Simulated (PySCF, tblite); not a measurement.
**C2H11AsSSi2: geometry, infrared bands and NMR shifts**

Wanted: the infrared bands and NMR shifts of C2H11AsSSi2 (`CS[SiH2][SiH2][AsH]C`), by calculation.

Programs: tblite 0.8.0 and PySCF 2.14.0, with density-fitted response routines of our own. Each step states its level of theory. These are calculated values for one molecule in the gas phase, unless marked as measured. Atoms count from 0, in the outputs and in this text.

## (1) The starting structure

17 atoms, charge 0, multiplicity 1; geometry from: force field or distance geometry start.

Bonds of the start (Å): C0–S1 1.84, S1–Si2 2.15, Si2–Si3 2.23, Si3–As4 2.33, As4–C5 1.98, C0–H6 1.10, C0–H7 1.11, C0–H8 1.11, Si2–H9 1.48, Si2–H10 1.46, Si3–H11 1.48, Si3–H12 1.47, As4–H13 1.57, C5–H14 1.10, C5–H15 1.10, C5–H16 1.11.

## (2) Optimising the geometry with GFN2-xTB

What the job is given:

```
{"job": {"kind": "relax", "xc": "GFN2-xTB", "basis": "xTB"}, "charge": 0, "multiplicity": 1}
C      2.861200     0.569300     0.013400
S      1.482200     1.282000    -0.969300
Si     0.458400    -0.599400    -1.187000
Si    -0.378200    -1.273000     0.764600
As    -1.557200     0.421300     1.840600
C     -2.798200     0.686300     0.319000
H      3.364000    -0.225700    -0.563700
H      3.592800     1.378200     0.240400
H      2.476000     0.163300     0.975000
H     -0.662700    -0.417200    -2.135500
H      1.364400    -1.616800    -1.721600
H      0.734700    -1.695300     1.638800
H     -1.270800    -2.430400     0.566600
H     -0.574500     1.533100     1.326900
H     -3.399900    -0.222700     0.171000
H     -2.229900     0.920700    -0.590600
H     -3.469100     1.538400     0.553700
```

Launch:

```
OMP_NUM_THREADS=1 python probes_run.py task.json out
```

The driver reads the jobs from task.json and runs them one after another.

The log of the run:

```text
step      E/eV     max force
  0    -515.84855    1.466
  1    -515.93940    0.662
  2    -515.98901    0.440
  3    -516.00568    0.424
  4    -516.03415    0.448
  5    -516.05500    0.445
  6    -516.07600    0.312
  7    -516.08658    0.287
  8    -516.09518    0.262
  9    -516.10104    0.258
 10    -516.10601    0.171
 11    -516.10963    0.128
 12    -516.11170    0.116
 13    -516.11332    0.122
 14    -516.11514    0.148
 15    -516.11678    0.151
 16    -516.11791    0.091
 17    -516.11859    0.066
 18    -516.11917    0.065
 19    -516.11988    0.102
 20    -516.12066    0.103
 21    -516.12128    0.059
 22    -516.12164    0.041
 23    -516.12188    0.040
 24    -516.12219    0.054
 25    -516.12270    0.067
 26    -516.12349    0.071
 27    -516.12447    0.080
 28    -516.12541    0.077
 29    -516.12611    0.058
 30    -516.12663    0.075
 31    -516.12709    0.065
 32    -516.12748    0.036
 33    -516.12776    0.043
 34    -516.12798    0.047
 35    -516.12822    0.046
 36    -516.12859    0.053
 37    -516.12905    0.058
 38    -516.12945    0.044
 39    -516.12968    0.037
 40    -516.12982    0.032
 41    -516.12998    0.033
 42    -516.13018    0.044
 43    -516.13041    0.039
 44    -516.13059    0.031
 45    -516.13070    0.023
 46    -516.13079    0.021
 47    -516.13090    0.030
 48    -516.13103    0.031
 49    -516.13117    0.036
 50    -516.13128    0.032
 51    -516.13136    0.022
 52    -516.13143    0.020
 53    -516.13150    0.023
 54    -516.13158    0.022
 55    -516.13166    0.022
 56    -516.13174    0.022
 57    -516.13187    0.026
 58    -516.13206    0.035
 59    -516.13232    0.040
 60    -516.13257    0.033
 61    -516.13274    0.031
 62    -516.13287    0.028
 63    -516.13304    0.035
 64    -516.13331    0.048
 65    -516.13366    0.054
 66    -516.13399    0.048
 67    -516.13422    0.037
 68    -516.13440    0.033
 69    -516.13460    0.049
 70    -516.13488    0.062
 71    -516.13521    0.057
 72    -516.13549    0.037
 73    -516.13569    0.039
 74    -516.13587    0.038
 75    -516.13609    0.050
 76    -516.13636    0.054
 77    -516.13663    0.053
 78    -516.13687    0.040
 79    -516.13710    0.041
 80    -516.13742    0.048
 81    -516.13779    0.054
 82    -516.13815    0.046
 83    -516.13842    0.044
 84    -516.13866    0.042
 85    -516.13898    0.063
 86    -516.13942    0.074
 87    -516.13992    0.053
 88    -516.14030    0.048
 89    -516.14056    0.048
 90    -516.14077    0.064
 91    -516.14100    0.057
 92    -516.14118    0.026
 93    -516.14131    0.028
 94    -516.14146    0.038
 95    -516.14166    0.056
 96    -516.14187    0.051
 97    -516.14201    0.025
 98    -516.14208    0.020
 99    -516.14215    0.026
100    -516.14225    0.027
101    -516.14237    0.028
102    -516.14247    0.021
103    -516.14254    0.020
104    -516.14261    0.018
105    -516.14272    0.025
106    -516.14286    0.030
107    -516.14297    0.020
108    -516.14302    0.012
109    -516.14305    0.013
110    -516.14309    0.016
111    -516.14316    0.024
112    -516.14326    0.029
113    -516.14336    0.023
114    -516.14343    0.019
115    -516.14347    0.020
116    -516.14351    0.016
117    -516.14357    0.022
118    -516.14364    0.021
119    -516.14370    0.021
120    -516.14375    0.020
121    -516.14380    0.018
122    -516.14385    0.016
123    -516.14391    0.018
124    -516.14397    0.021
125    -516.14403    0.024
126    -516.14410    0.028
127    -516.14418    0.029
128    -516.14424    0.022
129    -516.14428    0.014
130    -516.14430    0.011
131    -516.14432    0.013
132    -516.14435    0.020
133    -516.14439    0.024
134    -516.14443    0.020
135    -516.14448    0.013
136    -516.14452    0.014
137    -516.14455    0.016
138    -516.14459    0.021
139    -516.14464    0.019
140    -516.14468    0.013
141    -516.14471    0.014
142    -516.14475    0.017
143    -516.14480    0.023
144    -516.14488    0.031
145    -516.14499    0.029
146    -516.14508    0.019
147    -516.14513    0.017
148    -516.14518    0.016
149    -516.14523    0.020
150    -516.14528    0.014
151    -516.14530    0.011
152    -516.14532    0.011
153    -516.14533    0.012
154    -516.14536    0.015
155    -516.14540    0.017
156    -516.14542    0.015
157    -516.14544    0.010
```

Relaxation path: (not every step is listed)

| step | energy from step 0 (eV) | largest force (eV/Å) |
| --- | --- | --- |
| 0 | 0.0000 | 1.4657 |
| 1 | -0.0908 | 0.6622 |
| 2 | -0.1405 | 0.4399 |
| 3 | -0.1571 | 0.4244 |
| 4 | -0.1856 | 0.4485 |
| 5 | -0.2064 | 0.4454 |
| 6 | -0.2274 | 0.3117 |
| 7 | -0.2380 | 0.2867 |
| 8 | -0.2466 | 0.2624 |
| 22 | -0.2731 | 0.0409 |
| 36 | -0.2800 | 0.0526 |
| 50 | -0.2827 | 0.0315 |
| 64 | -0.2848 | 0.0475 |
| 78 | -0.2883 | 0.0404 |
| 92 | -0.2926 | 0.0261 |
| 106 | -0.2943 | 0.0304 |
| 120 | -0.2952 | 0.0203 |
| 134 | -0.2959 | 0.0205 |
| 148 | -0.2966 | 0.0163 |
| 152 | -0.2968 | 0.0115 |
| 153 | -0.2968 | 0.0124 |
| 154 | -0.2968 | 0.0151 |
| 155 | -0.2968 | 0.0166 |
| 156 | -0.2969 | 0.0148 |
| 157 | -0.2969 | 0.0099 |

Close pairs (by a distance rule), those that changed most:

```
   bond  before (Å)  after (Å)  change (Å)
Si2–Si3       2.228      2.332      +0.104
As4–H13       1.570      1.506      -0.065
  C0–H7       1.114      1.085      -0.029
  C0–H8       1.113      1.088      -0.024
 C5–H16       1.110      1.090      -0.020
 Si2–H9       1.480      1.460      -0.020
  C0–S1       1.837      1.819      -0.019
  C0–H6       1.104      1.086      -0.018
```

The end geometry stands in the next job.

## (3) Infrared spectrum with GFN2-xTB

What the job is given:

```
{"job": {"kind": "ir", "xc": "GFN2-xTB", "basis": "xTB"}, "charge": 0, "multiplicity": 1}
C      2.595936     0.770796     0.062398
S      1.355473     1.066001    -1.234161
Si     0.492782    -0.912152    -1.341546
Si    -0.405164    -1.445541     0.743013
As    -1.439473     0.314995     1.891132
C     -2.613247     0.872919     0.402861
H      3.291346     0.004445    -0.267222
H      3.123669     1.706332     0.216545
H      2.104348     0.467105     0.984736
H     -0.455986    -0.720776    -2.434867
H      1.574804    -1.766246    -1.840617
H      0.645770    -2.034764     1.595898
H     -1.380600    -2.532704     0.541948
H     -0.338853     1.283635     1.549137
H     -3.372912     0.108756     0.234981
H     -2.059730     1.028941    -0.521814
H     -3.125160     1.800289     0.659806
```

The log of the run:

```text
mode    cm-1     km/mol
  1      20.2      2.02
  2      43.4      0.72
  3      60.6      4.42
  4      76.0      0.84
  5     130.4      1.41
  6     133.3      1.33
  7     145.4      0.70
  8     174.1      0.45
  9     204.4      2.34
 10     319.3     11.87
 11     328.4     28.18
 12     392.2      2.02
 13     428.0     21.16
 14     507.9     16.29
 15     544.1     30.29
 16     565.9     40.40
 17     587.5    102.18
 18     596.1    467.08
 19     658.3    226.09
 20     664.5     51.06
 21     697.6     46.95
 22     728.2     11.97
 23     780.1    192.42
 24     807.9    258.77
 25     833.1     15.37
 26     888.3     80.62
 27     947.9      0.32
 28     959.8      0.98
 29    1318.2      0.53
 30    1325.3      1.29
 31    1452.5      3.07
 32    1457.6      1.41
 33    1462.9      4.79
 34    1469.1      1.59
 35    1892.1    581.69
 36    2125.7    271.63
 37    2142.7    359.64
 38    2212.1    299.43
 39    2273.7    225.73
 40    2975.1     30.72
 41    2985.2     37.97
 42    2987.4     12.17
 43    2989.9     14.68
 44    3024.2      7.63
 45    3055.6      1.73
```

The strongest bands and the atoms that carry them (share of the mass-weighted mode):

| cm⁻¹ | km/mol | atoms |
| --- | --- | --- |
| 596 | 467.1 | H11 42 %, H10 31 % |
| 658 | 226.1 | H9 29 %, H13 26 %, H10 24 % |
| 808 | 258.8 | H11 42 %, H12 41 % |
| 1892 | 581.7 | H13 99 % |
| 2126 | 271.6 | H11 96 % |
| 2143 | 359.6 | H12 97 % |
| 2212 | 299.4 | H10 96 % |
| 2274 | 225.7 | H9 96 % |

## (4) Nuclear shieldings: PBE0/pcSseg-1

Same as in step 3 but for these lines:

```diff
@@ -1,2 +1,2 @@
-{"job": {"kind": "ir", "xc": "GFN2-xTB", "basis": "xTB"}, "charge": 0, "multiplicity": 1}
+{"job": {"kind": "nmr", "xc": "PBE0", "basis": "pcSseg-1"}, "charge": 0, "multiplicity": 1}
 C      2.595936     0.770796     0.062398
```

With the program's defaults for keys left out, this is: GIAO PBE0/pcSseg-1 NMR shielding, non-relativistic, gas phase.

The log of the run:

```text
coarse grid: 64024 points
cycle   1  E = -3294.8218786230  dE = -6.860e-01  |g| = 7.408e-01  |ddm| = 3.783e+00
cycle   2  E = -3294.8132821525  dE =  8.596e-03  |g| = 6.007e-01  |ddm| = 8.933e-01
cycle   3  E = -3294.8627337478  dE = -4.945e-02  |g| = 1.269e-01  |ddm| = 6.331e-01
cycle   4  E = -3294.8667353333  dE = -4.002e-03  |g| = 3.221e-02  |ddm| = 1.643e-01
cycle   5  E = -3294.8669793745  dE = -2.440e-04  |g| = 5.572e-03  |ddm| = 3.123e-02
cycle   6  E = -3294.8669866438  dE = -7.269e-06  |g| = 1.523e-03  |ddm| = 9.106e-03
final grid: 130184 points
cycle   7  E = -3294.8670538030  dE =  1.731e-07  |g| = 1.804e-03  |ddm| = 5.606e-03
cycle   8  E = -3294.8670532120  dE =  5.911e-07  |g| = 2.305e-03  |ddm| = 5.621e-03
cycle   9  E = -3294.8670547940  dE = -1.582e-06  |g| = 1.351e-04  |ddm| = 3.039e-03
cycle  10  E = -3294.8670547995  dE = -5.525e-09  |g| = 3.430e-05  |ddm| = 2.098e-04
cycle  11  E = -3294.8670547997  dE = -1.728e-10  |g| = 2.599e-06  |ddm| = 3.112e-05
converged SCF energy = -3294.8670547997

GIAO shielding tensors (ppm)
atom      isotropic    diamagn.    paramagn.     s11        s22        s33       span
  0 C      170.732     252.449     -81.716    161.069    162.828    188.301     27.232
  1 S      732.789    1059.189    -326.400    624.387    651.400    922.580    298.193
  2 Si     400.934     880.264    -479.330    340.728    398.305    463.769    123.041
  3 Si     441.095     881.088    -439.993    388.591    430.849    503.844    115.254
  4 As    1833.729    2878.224   -1044.495   1663.968   1737.612   2099.607    435.640
  5 C      186.692     248.875     -62.183    179.770    187.525    192.782     13.013
  6 H       29.817      29.849      -0.031     24.575     26.873     38.004     13.429
  7 H       29.574      29.401       0.172     24.017     26.081     38.624     14.607
  8 H       29.985      32.353      -2.368     23.237     31.343     35.375     12.138
  9 H       26.957      29.912      -2.956     23.465     24.726     32.680      9.215
 10 H       26.886      29.390      -2.504     21.807     25.268     33.583     11.777
 11 H       27.638      29.513      -1.875     23.572     25.362     33.980     10.408
 12 H       27.949      29.475      -1.526     23.625     25.775     34.448     10.823
 13 H       28.760      31.145      -2.386     21.851     24.367     40.061     18.211
 14 H       31.149      29.410       1.738     25.809     27.808     39.829     14.019
 15 H       30.241      31.565      -1.324     22.425     30.989     37.311     14.885
 16 H       30.672      28.322       2.350     24.561     26.896     40.559     15.998
```

Wall time 67 s (1 thread of Arm Neoverse N1, shared host); peak memory 1 GiB.

Shifts follow as δ = σ(reference) − σ, with reference shieldings (ppm) from runs at the same level and on the same kind of geometry: 1H TMS 31.72, 13C TMS 186.9, 29Si TMS 349.2, 33S CS2 504, 75As AsH3 1989. The references are single molecules in the gas phase. Shifts against hydride references such as AlH4− lie on their own scale. Atoms listed in one row are averaged.

```csv
atoms,environment,σ (ppm),δ (ppm)
C0,methyl carbon bonded to S,170.7,16.2
C5,methyl carbon bonded to As,186.7,0.2
"H9, H10","hydrogen on a silicon bonded to S, Si",26.92,4.80
"H11, H12","hydrogen on a silicon bonded to As, Si",27.79,3.92
H13,"hydrogen on an arsenic bonded to C, Si",28.76,2.96
"H6, H7, H8",hydrogen on a methyl carbon bonded to S,29.79,1.93
"H14, H15, H16",hydrogen on a methyl carbon bonded to As,30.69,1.03
S1,"sulfur bonded to C, Si",733,-229
Si2,"silicon bonded to S, Si, 2 H",400.9,-51.8
Si3,"silicon bonded to As, Si, 2 H",441.1,-91.9
As4,"arsenic bonded to C, Si, H",1834,155
```

Charges from the same density, by scheme (e):

```csv
atoms,Mulliken,IAO,Hirshfeld,ESP fit
C0,-0.41,-0.50,-0.12,-0.56
S1,-0.30,-0.18,-0.10,-0.22
Si2,0.26,0.38,0.21,0.15
Si3,0.20,0.20,0.16,0.30
As4,-0.24,0.15,0.09,-0.24
C5,-0.44,-0.60,-0.17,-0.07
```

Mayer bond orders: C0–S1 1.00, S1–Si2 0.94, Si2–Si3 0.84, Si3–As4 0.93, As4–C5 1.03.

## (5) Summary of results

| quantity | value |
| --- | --- |
| strongest single infrared mode (GFN2-xTB) | 1892 cm⁻¹, 582 km/mol |
| zero-point energy (GFN2-xTB) | 72.0 kcal/mol |
| 13C shifts against TMS (PBE0/pcSseg-1) | 16.2, 0.2 ppm |
| 1H shifts against TMS (PBE0/pcSseg-1, means over atoms taken as alike) | 4.80, 3.92, 2.96, 1.93, 1.03 ppm |
| 33S shifts against CS2 (PBE0/pcSseg-1) | -229 ppm |
| 29Si shifts against TMS (PBE0/pcSseg-1) | -51.8, -91.9 ppm |
| 75As shifts against AsH3 (PBE0/pcSseg-1) | 155 ppm |

In words: The optimisation took 157 steps and gained 0.297 eV; among the close pairs (by a distance rule), Si2–Si3 changed most, from 2.228 to 2.332 Å. No mode is imaginary among the 45: a minimum at this level. The strongest single mode, at 1892 cm⁻¹, moves mainly H13. Unscaled tight-binding wavenumbers are off by several per cent, some by more. Its intensities can rank the bands wrongly. At PBE0/pcSseg-1: The widest tensor belongs to As4: span 436 ppm, with a paramagnetic part of -1044 ppm. Spin-orbit coupling is left out, which matters for shieldings and couplings at and beside the heavy atoms.
